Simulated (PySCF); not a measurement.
# AlSiNH6O (SMILES O[SiH2][NH][AlH2]): HF/6-31G(d) (spherical functions, max memory mb 40)

What is the vertical ionisation energy of AlSiNH6O at HF/6-31G* (spherical functions, max memory mb 40)? 

Program for the calculation: PySCF 2.14.0.

### 1 The system as given

The species is AlSiNH6O (10 atoms), meant as a singlet with charge 0. SMILES: `O[SiH2][NH][AlH2]`. The shape is that of a PBE0-D4/def2-TZVP optimisation. This is one conformer, not always the lowest.

Bond lengths: O1–Si2 1.650 Å, Si2–N3 1.711 Å, N3–Al4 1.785 Å, O1–H5 0.958 Å, Si2–H6 1.486 Å, Si2–H7 1.491 Å, N3–H8 1.013 Å, Al4–H9 1.580 Å, Al4–H10 1.583 Å. Some angles: O1–Si2–N3 109.6°, Si2–N3–Al4 128.8°, O1–Si2–H6 111.3°, O1–Si2–H7 107.7°, N3–Si2–H6 106.5°, N3–Si2–H7 112.1°, Si2–O1–H5 117.1°, Si2–N3–H8 114.7°, Al4–N3–H8 116.5°, N3–Al4–H9 118.3°.

### 2 The energy at HF/6-31G(d) (spherical functions, max memory mb 40)

The input, run.py:

```python
from pyscf import gto, scf

system = gto.Mole()
system.atom = '''
O   -1.817400  -0.693800  -1.056500
Si  -0.576600   0.373900  -0.851600
N    0.693300  -0.382300   0.009600
Al   1.233300  -0.094800   1.686300
H   -2.399800  -0.547900  -1.803100
H   -1.000200   1.543800  -0.039500
H   -0.142800   0.831300  -2.203200
H    1.159400  -1.127800  -0.493000
H    0.508400   1.030600   2.525200
H    2.425400  -0.984200   2.228700
'''
system.verbose = 3
system.charge = 0
system.basis = '6-31g*'
system.max_memory = 40
system.build()

myscf = scf.RHF(system)
myscf.conv_tol = 1e-08
myscf.direct_scf_tol = 1e-08
myscf.max_cycle = 60
myscf.kernel()

energy = myscf.e_tot
print('E(%s) = %.9f' % ('HF', energy))
```

Run with:

```bash
$ OMP_NUM_THREADS=1 python run.py
```

What it wrote:

```text
converged SCF energy = -663.709958987186
E(HF) = -663.709958987
```

Wall time 6.3 s (1 thread of Arm Neoverse V1, shared host); peak memory 0.1 GiB.

### 3 The doublet cation at the same level

The input, input.py:

```python
from pyscf import gto, scf

system = gto.M(
    atom='''
O       -1.817400      -0.693800      -1.056500
Si      -0.576600       0.373900      -0.851600
N        0.693300      -0.382300       0.009600
Al       1.233300      -0.094800       1.686300
H       -2.399800      -0.547900      -1.803100
H       -1.000200       1.543800      -0.039500
H       -0.142800       0.831300      -2.203200
H        1.159400      -1.127800      -0.493000
H        0.508400       1.030600       2.525200
H        2.425400      -0.984200       2.228700
''',
    basis='6-31g*',
    spin=1,
    max_memory=40,
    charge=1,
    verbose=4,
)

myscf = scf.UHF(system)
myscf.direct_scf_tol = 1e-10
myscf.max_cycle = 60
myscf.conv_tol = 1e-08
myscf.kernel()

e_tot = myscf.e_tot
print('Final energy', e_tot)
```

Run with:

```bash
$ OMP_NUM_THREADS=1 python input.py
```

What it wrote:

```text
PySCF version 2.14.0

[... 114 lines left out ...]
converged SCF energy = -663.387613125128  <S^2> = 0.75738229  2S+1 = 2.0073687
Final energy -663.3876131251283
```

It took 14 s on 1 thread of Arm Neoverse V1, shared host; peak memory 0.1 GiB.

### 4 Outcome

Level: HF/6-31G* (spherical functions, max memory mb 40).

```
                                          quantity          value
                    singlet AlSiNH6O: total energy  -663.70996 Eh
                   singlet AlSiNH6O: dipole moment         1.44 D
                     singlet AlSiNH6O: HOMO energy      -11.11 eV
                     singlet AlSiNH6O: LUMO energy        1.85 eV
                   singlet AlSiNH6O: HOMO–LUMO gap       12.96 eV
                      doublet cation: total energy  -663.38761 Eh
doublet cation: HOMO energy (highest over α and β)      -16.62 eV
 doublet cation: LUMO energy (lowest over α and β)       -7.01 eV
                              doublet cation: ⟨S²⟩          0.757
vertical ionisation energy (to the doublet cation)       8.771 eV
```

What this shows: The vertical ionisation energy comes to 8.77 eV (846 kJ/mol). The negative HOMO energy of the first species, 11.11 eV, lies 2.34 eV above that difference.
